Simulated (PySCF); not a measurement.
# PAt (triplet): edits of the settings, part 2 of 2

PySCF 2.14.0; each run moves one setting of the base script, with the edits that it forces. Earlier steps stand in the parts before.

## (4) Cycle limit 200

Run 2 changes cycle limit: 50 → 200.

The input, input.py:

```python
from pyscf import gto, dft

mol = gto.M(
    atom='P 0 0 0; At 0 0 2.49',
    basis='x2c-svpall',
    charge=0,
    spin=2,
    verbose=4,
)
mf = dft.UKS(mol, xc='mn15l')
mf = mf.sfx2c1e()
mf.max_cycle = 200
mf.kernel()
mf.analyze()
print('orbital energies (hartree):', [e[max(0, n-3):n+3].round(4) for e, n in zip(mf.mo_energy, mol.nelec)])
```

Launch:

```
OMP_NUM_THREADS=1 python input.py
```

What it wrote:

```text
[... 31 set-up lines left out, the same as in an earlier log ...]
SCF max_cycles = 200
[... 23 set-up lines left out, the same as in an earlier log ...]
init E= -23232.033566756
[... the frontier-level lines of each cycle are left out ...]

cycle= 1 E= -23232.3680413977  delta_E= -0.334  |g|=  0.2  |ddm|= 1.45
cycle= 2 E= -23232.3501462521  delta_E= 0.0179  |g|= 0.227  |ddm|= 0.545
cycle= 3 E= -23232.3722153072  delta_E= -0.0221  |g|= 0.114  |ddm|= 0.531
cycle= 4 E= -23232.3823192764  delta_E= -0.0101  |g|= 0.0222  |ddm|= 0.217
cycle= 5 E= -23232.3827057511  delta_E= -0.000386  |g|= 0.00487  |ddm|= 0.0382
cycle= 6 E= -23232.3827179204  delta_E= -1.22e-05  |g|= 0.00192  |ddm|= 0.0117
cycle= 7 E= -23232.3827203376  delta_E= -2.42e-06  |g|= 0.00076  |ddm|= 0.00455
cycle= 8 E= -23232.3827209578  delta_E= -6.2e-07  |g|= 7.32e-05  |ddm|= 0.00176
cycle= 9 E= -23232.3827209636  delta_E= -5.86e-09  |g|= 1.8e-05  |ddm|= 0.000203
cycle= 10 E= -23232.3827209639  delta_E= -2.8e-10  |g|= 3.29e-06  |ddm|= 3.51e-05
Extra cycle  E= -23232.3827209639  delta_E= -1.09e-11  |g|= 3.74e-06  |ddm|= 1.41e-05
converged SCF energy = -23232.3827209639  <S^2> = 2.0118226  2S+1 = 3.0078714
**** SCF Summaries ****
Total Energy =                      -23232.382720963920292
Nuclear Repulsion Energy =             270.964234507228866
One-electron Energy =               -32231.529815483929269
Two-electron Energy =                 8728.182860012781020
Two-electron Coulomb Energy =         9184.964747560263277
DFT Exchange-Correlation Energy =     -456.781887547481688
**** MO energy ****
                             alpha | beta                alpha | beta
MO #1   energy= -3526.79242679186  | -3526.79225181272  occ= 1 | 1
MO #2   energy= -638.137374909028  | -638.137140887704  occ= 1 | 1
MO #3   energy= -545.739574004559  | -545.739475490813  occ= 1 | 1
MO #4   energy= -545.738449334561  | -545.738203535009  occ= 1 | 1
MO #5   energy= -545.738449334557  | -545.738203535005  occ= 1 | 1
MO #6   energy= -155.594804576234  | -155.594732540689  occ= 1 | 1
MO #7   energy= -129.461131238309  | -129.461019215087  occ= 1 | 1
MO #8   energy= -129.458522778646  | -129.458472334451  occ= 1 | 1
MO #9   energy= -129.458522778634  | -129.458472334438  occ= 1 | 1
MO #10  energy= -102.500468440771  | -102.500398889016  occ= 1 | 1
MO #11  energy= -102.499835389756  | -102.499740296153  occ= 1 | 1
MO #12  energy= -102.499835389751  | -102.499740296148  occ= 1 | 1
MO #13  energy= -102.498180199779  | -102.498093022802  occ= 1 | 1
MO #14  energy= -102.498180146551  | -102.498092969888  occ= 1 | 1
MO #15  energy= -77.0914611742367  | -77.08056317899    occ= 1 | 1
MO #16  energy= -36.6261995210211  | -36.6261579637961  occ= 1 | 1
MO #17  energy= -28.0286494178483  | -28.0285778109767  occ= 1 | 1
MO #18  energy= -28.0233487087644  | -28.0231684210811  occ= 1 | 1
MO #19  energy= -28.0233487087488  | -28.0231684210656  occ= 1 | 1
MO #20  energy= -18.0369122813199  | -18.0367982943194  occ= 1 | 1
MO #21  energy= -18.0353850879759  | -18.0352310909968  occ= 1 | 1
MO #22  energy= -18.0353850879404  | -18.0352310909607  occ= 1 | 1
MO #23  energy= -18.0316466602035  | -18.031284638004   occ= 1 | 1
MO #24  energy= -18.0316448173472  | -18.0312827934419  occ= 1 | 1
MO #25  energy= -7.17516335301329  | -7.17503886234503  occ= 1 | 1
MO #26  energy= -7.17455797116884  | -7.17438716976743  occ= 1 | 1
MO #27  energy= -7.17455797115811  | -7.17438716975639  occ= 1 | 1
MO #28  energy= -7.17278084666247  | -7.17247493809511  occ= 1 | 1
MO #29  energy= -7.17277402040555  | -7.17246821037057  occ= 1 | 1
MO #30  energy= -7.16992833577999  | -7.16941039861243  occ= 1 | 1
MO #31  energy= -7.16992833577073  | -7.1694103986031   occ= 1 | 1
MO #32  energy= -7.04589949588369  | -7.04543936249032  occ= 1 | 1
MO #33  energy= -6.6253553462933   | -6.62188182952963  occ= 1 | 1
MO #34  energy= -4.70872946177198  | -4.70245646583897  occ= 1 | 1
MO #35  energy= -4.70702633566301  | -4.69653634426741  occ= 1 | 1
MO #36  energy= -4.70702633562213  | -4.69653634422816  occ= 1 | 1
MO #37  energy= -4.47995608553516  | -4.47995161474621  occ= 1 | 1
MO #38  energy= -4.46699155993706  | -4.46631959077864  occ= 1 | 1
MO #39  energy= -4.46699155989955  | -4.46631959074025  occ= 1 | 1
MO #40  energy= -1.51740309810301  | -1.51724249662873  occ= 1 | 1
MO #41  energy= -1.51228952787149  | -1.51165152229438  occ= 1 | 1
MO #42  energy= -1.51228952783825  | -1.51165152226175  occ= 1 | 1
MO #43  energy= -1.50128683893409  | -1.49884560046716  occ= 1 | 1
MO #44  energy= -1.50128458572824  | -1.49884332114069  occ= 1 | 1
MO #45  energy= -0.746526625865513 | -0.736633918836179 occ= 1 | 1
MO #46  energy= -0.554508710670953 | -0.481829024300937 occ= 1 | 1
MO #47  energy= -0.312833918597621 | -0.281568957087475 occ= 1 | 1
MO #48  energy= -0.276036255853428 | -0.24912441707068  occ= 1 | 1
MO #49  energy= -0.276036255767039 | -0.249124416942862 occ= 1 | 1
MO #50  energy= -0.199106914440699 | -0.119377044360698 occ= 1 | 0
MO #51  energy= -0.199106914312113 | -0.119377044299253 occ= 1 | 0
MO #52  energy= -0.0756850227180417 | -0.0446202754179064 occ= 0 | 0
MO #53  energy= 0.228682777512748  | 0.255340915565004  occ= 0 | 0
MO #54  energy= 0.297373626260962  | 0.322147033897037  occ= 0 | 0
MO #55  energy= 0.297373626291448  | 0.322147033925349  occ= 0 | 0
MO #56  energy= 0.339910503667858  | 0.354154735488318  occ= 0 | 0
MO #57  energy= 0.339917396278024  | 0.354159600467     occ= 0 | 0
MO #58  energy= 0.340378228126684  | 0.37350982449246   occ= 0 | 0
MO #59  energy= 0.356601698738134  | 0.384003572114225  occ= 0 | 0
MO #60  energy= 0.50927612268646   | 0.580662718278534  occ= 0 | 0
MO #61  energy= 0.509280750023998  | 0.58066271848312   occ= 0 | 0
MO #62  energy= 0.545399521246608  | 0.610331556795086  occ= 0 | 0
MO #63  energy= 0.545399521312784  | 0.650040391047678  occ= 0 | 0
MO #64  energy= 0.562962766061426  | 0.65004039108619   occ= 0 | 0
MO #65  energy= 0.562962766228541  | 0.682928328933298  occ= 0 | 0
MO #66  energy= 0.59191110701324   | 0.682960291607318  occ= 0 | 0
MO #67  energy= 0.702467094505558  | 0.762325939335357  occ= 0 | 0
MO #68  energy= 0.702467094597558  | 0.772129529422788  occ= 0 | 0
MO #69  energy= 0.751909876855331  | 0.772129529458238  occ= 0 | 0
MO #70  energy= 0.987134012577262  | 1.03000710625186   occ= 0 | 0
MO #71  energy= 2.16918627933688   | 2.16929077660958   occ= 0 | 0
MO #72  energy= 2.16918627935061   | 2.16929077662338   occ= 0 | 0
MO #73  energy= 2.17377901998719   | 2.17380919333569   occ= 0 | 0
MO #74  energy= 2.17379713399498   | 2.1738276705809    occ= 0 | 0
MO #75  energy= 2.17959960877982   | 2.18006605792366   occ= 0 | 0
MO #76  energy= 2.18327536034441   | 2.18339389406547   occ= 0 | 0
MO #77  energy= 2.18327536035734   | 2.18339389407841   occ= 0 | 0
MO #78  energy= 4.56836640405977   | 4.57327679408536   occ= 0 | 0
MO #79  energy= 4.5683664040936    | 4.57327679412155   occ= 0 | 0
MO #80  energy= 4.61531759673215   | 4.61402175955267   occ= 0 | 0

To work with the spin densities directly, `use mulliken_meta_spin()` only printing them here.

 ** Mulliken spin pop alpha/beta on meta-lowdin orthogonal AOs **
 ** Mulliken Spin Density (per AO)  **
spin_pop of  0 P 1s        0.00000
spin_pop of  0 P 2s        0.00012
spin_pop of  0 P 3s        0.00916
spin_pop of  0 P 4s       -0.00093
spin_pop of  0 P 2px       0.00007
spin_pop of  0 P 2py       0.00007
spin_pop of  0 P 2pz       0.00001
spin_pop of  0 P 3px       0.87904
spin_pop of  0 P 3py       0.87904
spin_pop of  0 P 3pz       0.07202
spin_pop of  0 P 4px       0.00032
spin_pop of  0 P 4py       0.00032
spin_pop of  0 P 4pz       0.00036
spin_pop of  0 P 3dxy      0.00000
spin_pop of  0 P 3dyz      0.00063
spin_pop of  0 P 3dz^2     0.00089
spin_pop of  0 P 3dxz      0.00063
spin_pop of  0 P 3dx2-y2    0.00000
spin_pop of  1 At 1s        0.00000
spin_pop of  1 At 2s        0.00000
spin_pop of  1 At 3s        0.00000
spin_pop of  1 At 4s       -0.00000
spin_pop of  1 At 5s        0.00000
spin_pop of  1 At 6s        0.00125
spin_pop of  1 At 7s        0.00013
spin_pop of  1 At 2px       0.00000
spin_pop of  1 At 2py       0.00000
spin_pop of  1 At 2pz      -0.00000
spin_pop of  1 At 3px       0.00000
spin_pop of  1 At 3py       0.00000
spin_pop of  1 At 3pz      -0.00000
spin_pop of  1 At 4px       0.00000
spin_pop of  1 At 4py       0.00000
spin_pop of  1 At 4pz      -0.00000
spin_pop of  1 At 5px      -0.00000
spin_pop of  1 At 5py      -0.00000
spin_pop of  1 At 5pz       0.00000
spin_pop of  1 At 6px       0.11908
spin_pop of  1 At 6py       0.11908
spin_pop of  1 At 6pz      -0.08299
spin_pop of  1 At 7px       0.00011
spin_pop of  1 At 7py       0.00011
spin_pop of  1 At 7pz       0.00031
spin_pop of  1 At 8px       0.00001
spin_pop of  1 At 8py       0.00001
spin_pop of  1 At 8pz       0.00001
spin_pop of  1 At 3dxy     -0.00000
spin_pop of  1 At 3dyz      0.00000
spin_pop of  1 At 3dz^2     0.00000
spin_pop of  1 At 3dxz      0.00000
spin_pop of  1 At 3dx2-y2   -0.00000
spin_pop of  1 At 4dxy     -0.00000
spin_pop of  1 At 4dyz     -0.00000
spin_pop of  1 At 4dz^2    -0.00000
spin_pop of  1 At 4dxz     -0.00000
spin_pop of  1 At 4dx2-y2   -0.00000
spin_pop of  1 At 5dxy     -0.00002
spin_pop of  1 At 5dyz     -0.00000
spin_pop of  1 At 5dz^2    -0.00001
spin_pop of  1 At 5dxz     -0.00000
spin_pop of  1 At 5dx2-y2   -0.00002
spin_pop of  1 At 6dxy      0.00002
spin_pop of  1 At 6dyz      0.00073
spin_pop of  1 At 6dz^2    -0.00034
spin_pop of  1 At 6dxz      0.00073
spin_pop of  1 At 6dx2-y2    0.00002
spin_pop of  1 At 4f-3     -0.00000
spin_pop of  1 At 4f-2     -0.00000
spin_pop of  1 At 4f-1     -0.00000
spin_pop of  1 At 4f+0     -0.00000
spin_pop of  1 At 4f+1     -0.00000
spin_pop of  1 At 4f+2     -0.00000
spin_pop of  1 At 4f+3     -0.00000
spin_pop of  1 At 5f-3      0.00000
spin_pop of  1 At 5f-2      0.00000
spin_pop of  1 At 5f-1      0.00002
spin_pop of  1 At 5f+0      0.00000
spin_pop of  1 At 5f+1      0.00002
spin_pop of  1 At 5f+2      0.00000
spin_pop of  1 At 5f+3      0.00000
 ** Mulliken Spin Density (per atom)  **
spin density of  0 P =      1.84173
spin density of  1 At =      0.15827
 ** Mulliken pop alpha/beta on meta-lowdin orthogonal AOs **
 ** Mulliken pop       alpha | beta **
pop of  0 P 1s        1.00000 | 1.00000
pop of  0 P 2s        0.99973 | 0.99961
pop of  0 P 3s        0.97191 | 0.96275
pop of  0 P 4s        0.00195 | 0.00288
pop of  0 P 2px       0.99998 | 0.99992
pop of  0 P 2py       0.99998 | 0.99992
pop of  0 P 2pz       0.99995 | 0.99993
pop of  0 P 3px       0.99707 | 0.11803
pop of  0 P 3py       0.99707 | 0.11803
pop of  0 P 3pz       0.47984 | 0.40782
pop of  0 P 4px       0.00042 | 0.00010
pop of  0 P 4py       0.00042 | 0.00010
pop of  0 P 4pz       0.00119 | 0.00083
pop of  0 P 3dxy      0.00000 | 0.00000
pop of  0 P 3dyz      0.00170 | 0.00107
pop of  0 P 3dz^2     0.00535 | 0.00446
pop of  0 P 3dxz      0.00170 | 0.00107
pop of  0 P 3dx2-y2    0.00000 | 0.00000
pop of  1 At 1s        1.00000 | 1.00000
pop of  1 At 2s        1.00000 | 1.00000
pop of  1 At 3s        1.00000 | 1.00000
pop of  1 At 4s        0.99999 | 0.99999
pop of  1 At 5s        1.00000 | 1.00000
pop of  1 At 6s        0.97299 | 0.97174
pop of  1 At 7s        0.00106 | 0.00093
pop of  1 At 2px       1.00000 | 1.00000
pop of  1 At 2py       1.00000 | 1.00000
pop of  1 At 2pz       1.00000 | 1.00000
pop of  1 At 3px       1.00000 | 1.00000
pop of  1 At 3py       1.00000 | 1.00000
pop of  1 At 3pz       1.00000 | 1.00000
pop of  1 At 4px       0.99995 | 0.99995
pop of  1 At 4py       0.99995 | 0.99995
pop of  1 At 4pz       0.99994 | 0.99994
pop of  1 At 5px       0.99999 | 1.00000
pop of  1 At 5py       0.99999 | 1.00000
pop of  1 At 5pz       0.99999 | 0.99999
pop of  1 At 6px       0.99856 | 0.87947
pop of  1 At 6py       0.99856 | 0.87947
pop of  1 At 6pz       0.56130 | 0.64429
pop of  1 At 7px       0.00013 | 0.00001
pop of  1 At 7py       0.00013 | 0.00001
pop of  1 At 7pz       0.00167 | 0.00136
pop of  1 At 8px       0.00007 | 0.00006
pop of  1 At 8py       0.00007 | 0.00006
pop of  1 At 8pz       0.00006 | 0.00006
pop of  1 At 3dxy      1.00000 | 1.00000
pop of  1 At 3dyz      1.00000 | 1.00000
pop of  1 At 3dz^2     1.00000 | 1.00000
pop of  1 At 3dxz      1.00000 | 1.00000
pop of  1 At 3dx2-y2    1.00000 | 1.00000
pop of  1 At 4dxy      0.99999 | 0.99999
pop of  1 At 4dyz      0.99999 | 0.99999
pop of  1 At 4dz^2     0.99998 | 0.99998
pop of  1 At 4dxz      0.99999 | 0.99999
pop of  1 At 4dx2-y2    0.99999 | 0.99999
pop of  1 At 5dxy      0.99995 | 0.99997
pop of  1 At 5dyz      0.99995 | 0.99995
pop of  1 At 5dz^2     0.99988 | 0.99989
pop of  1 At 5dxz      0.99995 | 0.99995
pop of  1 At 5dx2-y2    0.99995 | 0.99997
pop of  1 At 6dxy      0.00006 | 0.00004
pop of  1 At 6dyz      0.00218 | 0.00145
pop of  1 At 6dz^2     0.00318 | 0.00352
pop of  1 At 6dxz      0.00218 | 0.00145
pop of  1 At 6dx2-y2    0.00006 | 0.00004
pop of  1 At 4f-3      0.99994 | 0.99994
pop of  1 At 4f-2      0.99994 | 0.99994
pop of  1 At 4f-1      0.99994 | 0.99994
pop of  1 At 4f+0      0.99994 | 0.99994
pop of  1 At 4f+1      0.99994 | 0.99994
pop of  1 At 4f+2      0.99994 | 0.99994
pop of  1 At 4f+3      0.99994 | 0.99994
pop of  1 At 5f-3      0.00006 | 0.00006
pop of  1 At 5f-2      0.00006 | 0.00006
pop of  1 At 5f-1      0.00008 | 0.00007
pop of  1 At 5f+0      0.00009 | 0.00009
pop of  1 At 5f+1      0.00008 | 0.00007
pop of  1 At 5f+2      0.00006 | 0.00006
pop of  1 At 5f+3      0.00006 | 0.00006
In total            51.00000 | 49.00000
 ** Mulliken atomic charges   ( Nelec_alpha | Nelec_beta ) **
charge of  0P =     -0.07481  (     8.45827      6.61654 )
charge of  1At =      0.07481  (    42.54173     42.38346 )
Dipole moment(X, Y, Z, Debye):  0.00000,  0.00000,  1.04505
orbital energies (hartree): [array([-0.276 , -0.1991, -0.1991, -0.0757,  0.2287,  0.2974]), array([-0.2816, -0.2491, -0.2491, -0.1194, -0.1194, -0.0446])]
```

Run time: 12 s. Hardware: 1 thread of Intel Xeon 6975P-C, shared host.

Outcome: E(SCF) = -23232.382721 Eh (no change), 10 cycles, ⟨S²⟩ = 2.012, μ = 1.05 D.

## (5) All runs together

What follows sums up all 2 parts.

```
                      run  E(SCF) (hartree)  from base (eV)  cycles  gap, α spin (eV)  SCF dipole (D)
                     base     -23232.382721               0      10              3.36            1.05
electric field 0.005 a.u.     -23232.385798         -0.0837      10              3.37            2.09
          cycle limit 200     -23232.382721          0.0000      10              3.36            1.05
```

Distance from each run's final energy (log10 hartree) by cycle:

```csv
run,cycle 1,cycle 2,cycle 3,cycle 5,cycle 8,cycle 12
base,-1.8,-1.5,-2.0,-4.8,-8.2,done
electric field 0.005 a.u.,-1.4,-0.8,-2.7,-4.3,-7.5,done
cycle limit 200,-1.8,-1.5,-2.0,-4.8,-8.2,done
```

What this shows: No change of the SCF energy comes from cycle limit 200.
